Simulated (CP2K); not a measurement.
# C2H3AlO (SMILES C1=[CH][AlH][O]1): PM6

Aim: the vertical electron affinity of C2H3AlO at PM6, from 2 runs. 

The results are computed with CP2K 2026.2.

3 further runs of the same task are left out: 3 set aside as unsound or not needed.

## (1) The structure to begin with

C2H3AlO has 7 atoms, charge 0, and is taken as a singlet. As SMILES, `C1=[CH][AlH][O]1`. The shape comes from GFN2-xTB, which is rough for such elements, and wasn't checked as a minimum.

Bond lengths: C1–C2 1.351 Å, C2–Al3 1.968 Å, C1–O4 1.384 Å, Al3–O4 1.738 Å, C1–H5 1.081 Å, C2–H6 1.078 Å, Al3–H7 1.523 Å. Angles: C1–C2–Al3 79.1°, C2–C1–O4 116.4°, C2–Al3–O4 77.4°, C1–O4–Al3 87.1°, C1–C2–H6 123.1°, Al3–C2–H6 157.8°, C2–C1–H5 130.2°, O4–C1–H5 113.4°, C2–Al3–H7 148.8°, O4–Al3–H7 133.8°.

## (2) Energy and gradient at PM6

molecule.inp

```
&GLOBAL
   PROJECT molecule
   RUN_TYPE ENERGY_FORCE
   PRINT_LEVEL MEDIUM
&END GLOBAL

&FORCE_EVAL
   METHOD QS
   &DFT
      CHARGE 0
      MULTIPLICITY 1
      &QS
         METHOD PM6
         EPS_DEFAULT 1.0E-10
         &SE
            &COULOMB
               CUTOFF [angstrom] 50
               RC_RANGE [angstrom] 0
            &END COULOMB
            &EXCHANGE
               CUTOFF [angstrom] 50
               RC_RANGE [angstrom] 0
            &END EXCHANGE
         &END SE
      &END QS
      &POISSON
         PERIODIC NONE
         POISSON_SOLVER ANALYTIC
      &END POISSON
      &SCF
         SCF_GUESS ATOMIC
         EPS_SCF 1.0E-06
         MAX_SCF 30
         &OT ON
            MINIMIZER CG
            PRECONDITIONER FULL_ALL
         &END OT
         &OUTER_SCF
            EPS_SCF 1.0E-06
            MAX_SCF 10
         &END OUTER_SCF
      &END SCF
      &PRINT
         &MOMENTS
            PERIODIC F
            REFERENCE COM
            MAX_MOMENT 1
         &END MOMENTS
         &MO_CUBES
            NLUMO 5
            NHOMO -1
            WRITE_CUBE F
         &END MO_CUBES
         &HIRSHFELD OFF
         &END HIRSHFELD
      &END PRINT
   &END DFT
   &SUBSYS
      &CELL
         ABC [angstrom] 19.6 19.4 18.6
         PERIODIC NONE
      &END CELL
      &COORD
         C      8.843770    10.377190     8.782855
         C      9.552420    10.598120     9.911615
         Al    10.492670     9.030140     9.182545
         O      9.250010     9.309990     8.000435
         H      7.992610    10.906980     8.377285
         H      9.330370    11.398350    10.599565
         H     11.607390     8.001650     9.316985
      &END COORD
   &END SUBSYS
   &PRINT
      &FORCES ON
      &END FORCES
   &END PRINT
&END FORCE_EVAL
```

Command:

```console
$ OMP_NUM_THREADS=1 cp2k.psmp -i molecule.inp -o molecule.out
```

Output:

```text
CP2K| version string:                                       CP2K version 2026.2
[...]
 GLOBAL| Method name                                                        CP2K
[...]
 GLOBAL| Run type                                                   ENERGY_FORCE
[...]
                             - Atoms:                                          7
[...]
                             - Spherical basis functions:                     24
[...]
 Number of electrons:                                                         20
[...]
     1 OT CG       0.15E+00    0.0     0.29580344       -19.4842869275 -1.95E+01
[...]
     8 OT CG       0.38E+00    0.0     0.00000078       -23.0060245986 -4.52E-10
  *** SCF run converged in     8 steps ***
  Core-core repulsion energy [eV]:                           1041.24155661649206
  Core Hamiltonian energy [eV]:                             -1041.75994942728153
  Two-electron integral energy [eV]:                        -1251.01474711259971
  Electronic energy [eV]:                                   -1667.26732298358138
  Total energy [eV]:                                         -626.02576636708943
  Atomic reference energy [eV]:                               626.96206336554258
  Heat of formation [kcal/mol]:                                21.59152342838491
[...]
 SE_DIPOLE| Moment [Debye]         -1.42604053       0.80296705      -0.77679875
 SE_DIPOLE| Derivative [a.u.]       0.00000000       0.00000000       0.00000000
 *** WARNING in qs_scf_post_se.F:140 :: Printing of MO cube files not ***
 *** implemented for Semi-Empirical method.                           ***
 ENERGY| Total FORCE_EVAL ( QS ) energy [hartree]            -23.006024598672656
 FORCES| Atomic forces [hartree/bohr]
 FORCES|   Atom     x               y               z               |f|
 FORCES|      1 -4.00474485E-02  5.25392142E-02  1.38389129E-02   6.74957974E-02
 FORCES|      2 -1.52797514E-02  2.59175980E-03 -1.54475201E-02   2.18818166E-02
 FORCES|      3  4.26272549E-02 -1.01264528E-02  4.00353672E-02   5.93503036E-02
 FORCES|      4 -1.40312846E-02 -2.06781482E-02 -4.19133209E-02   4.87974306E-02
 FORCES|      5 -1.24267333E-03 -1.46232305E-03 -3.19170744E-03   3.72419415E-03
 FORCES|      6  1.90229677E-02 -1.61989142E-02  3.77699409E-03   2.52694243E-02
 FORCES|      7  8.95093525E-03 -6.66513566E-03  2.90127420E-03   1.15308572E-02
 FORCES| Sum    -5.23886490E-16  1.66533454E-16 -3.60822483E-16
 FORCES| Total atomic force                                       6.57558598E-16
[...]
```

Wall time 0.48 s (1 thread of Arm Neoverse V2, shared host).

## (3) The doublet anion

mol.inp

```
&GLOBAL
   PROJECT mol
   RUN_TYPE ENERGY_FORCE
   PRINT_LEVEL MEDIUM
&END GLOBAL
&FORCE_EVAL
   METHOD QS
   &DFT
      CHARGE -1
      MULTIPLICITY 2
      UKS T
      &QS
         METHOD PM6
         EPS_DEFAULT 1.0E-10
         &SE
            &COULOMB
               CUTOFF [angstrom] 50
               RC_RANGE [angstrom] 0
            &END COULOMB
            &EXCHANGE
               CUTOFF [angstrom] 50
               RC_RANGE [angstrom] 0
            &END EXCHANGE
         &END SE
      &END QS
      &POISSON
         PERIODIC NONE
         POISSON_SOLVER ANALYTIC
      &END POISSON
      ! self-consistent field
      &SCF
         SCF_GUESS ATOMIC
         EPS_SCF 1.0E-06
         MAX_SCF 150
         ADDED_MOS 8
         &DIAGONALIZATION
            ALGORITHM STANDARD
         &END DIAGONALIZATION
         &MIXING
            METHOD DIRECT_P_MIXING
            ALPHA 0.4
         &END MIXING
      &END SCF
      &PRINT
         &MOMENTS
            PERIODIC F
            REFERENCE COM
            MAX_MOMENT 1
         &END MOMENTS
         &MO ON
            ENERGIES T
            OCCUPATION_NUMBERS T
            NDIGITS 6
            &EACH
               QS_SCF 0
            &END EACH
            ADD_LAST NUMERIC
         &END MO
         &HIRSHFELD OFF
         &END HIRSHFELD
      &END PRINT
   &END DFT
   &SUBSYS
      &CELL
         ABC 19.6 19.4 18.6
         PERIODIC NONE
      &END CELL
      &COORD
         C      8.843770    10.377190     8.782855
         C      9.552420    10.598120     9.911615
         Al    10.492670     9.030140     9.182545
         O      9.250010     9.309990     8.000435
         H      7.992610    10.906980     8.377285
         H      9.330370    11.398350    10.599565
         H     11.607390     8.001650     9.316985
      &END COORD
   &END SUBSYS
   ! extra output
   &PRINT
      &FORCES ON
      &END FORCES
   &END PRINT
&END FORCE_EVAL
```

Command:

```console
$ OMP_NUM_THREADS=1 cp2k.psmp mol.inp > mol.out
```

Output:

```text
CP2K| version string:                                       CP2K version 2026.2
[...]
 GLOBAL| Method name                                                        CP2K
[...]
 GLOBAL| Run type                                                   ENERGY_FORCE
[...]
                             - Atoms:                                          7
[...]
                             - Spherical basis functions:                     24
[...]
 Number of electrons:                                                         11
[...]
     1 P_Mix/Diag. 0.40E+00    0.0     0.33458700       -16.8616294625 -1.69E+01
[...]
    34 DIIS/Diag.  0.25E-06    0.0     0.00000081       -22.9847186765 -1.79E-11
  *** SCF run converged in    34 steps ***
  Core-core repulsion energy [eV]:                           1041.24155661649206
  Core Hamiltonian energy [eV]:                             -1061.05169825097505
  Two-electron integral energy [eV]:                        -1211.27172221571755
  Electronic energy [eV]:                                   -1666.68755935883382
  Total energy [eV]:                                         -625.44600274234176
  Atomic reference energy [eV]:                               626.96206336554258
  Heat of formation [kcal/mol]:                                34.96119128734925
[...]
 SE_DIPOLE| Moment [Debye]          0.36729690      -0.35973058       0.00908543
 SE_DIPOLE| Derivative [a.u.]       0.00000000       0.00000000       0.00000000
 ENERGY| Total FORCE_EVAL ( QS ) energy [hartree]            -22.984718676545828
 FORCES| Atomic forces [hartree/bohr]
 FORCES|   Atom     x               y               z               |f|
 FORCES|      1 -6.09046913E-02  5.10378192E-02 -1.33866000E-02   8.05818930E-02
 FORCES|      2 -1.55684246E-03  4.81782233E-03  4.18815142E-03   6.57082817E-03
 FORCES|      3  6.84730693E-02 -1.52059676E-02  6.49136744E-02   9.55697012E-02
 FORCES|      4 -3.73654727E-02 -9.86255841E-03 -5.72764266E-02   6.90944111E-02
 FORCES|      5  1.27138381E-03 -2.92870839E-03 -1.93759451E-03   3.73470509E-03
 FORCES|      6  1.96026413E-02 -1.89959535E-02  1.10414098E-03   2.73190213E-02
 FORCES|      7  1.04799121E-02 -8.86245364E-03  2.39465431E-03   1.39321933E-02
 FORCES| Sum    -2.08166817E-17  4.44089210E-16 -8.32667268E-17
 FORCES| Total atomic force                                       4.52307316E-16
[...]
```

It took 0.26 s on 1 thread of Arm Neoverse V2, shared host.

## (4) Results

Level: PM6.

```
                                                  quantity          value
                             singlet C2H3AlO: total energy   -23.00602 Eh
                            singlet C2H3AlO: dipole moment         1.81 D
singlet C2H3AlO: heat of formation at this unrelaxed shape  21.6 kcal/mol
                 singlet C2H3AlO: largest force on an atom     3.471 eV/Å
                               doublet anion: total energy   -22.98472 Eh
         doublet anion: HOMO energy (highest over α and β)        0.23 eV
          doublet anion: LUMO energy (lowest over α and β)        7.10 eV
  doublet anion: heat of formation at this unrelaxed shape  35.0 kcal/mol
                   doublet anion: largest force on an atom     4.914 eV/Å
         vertical electron affinity (to the doublet anion)      -0.580 eV
```

**Reading.** The anion lies 0.58 eV (55.9 kJ/mol) above the neutral: the electron isn't bound at this level. The largest force (singlet C2H3AlO) is 3.47 eV/Å: the shape isn't a stationary point for this species at this level. The HOMO (doublet anion) lies at positive energy, 0.23 eV: the electron is unbound at this level or held by a compact basis; values depend on the basis.
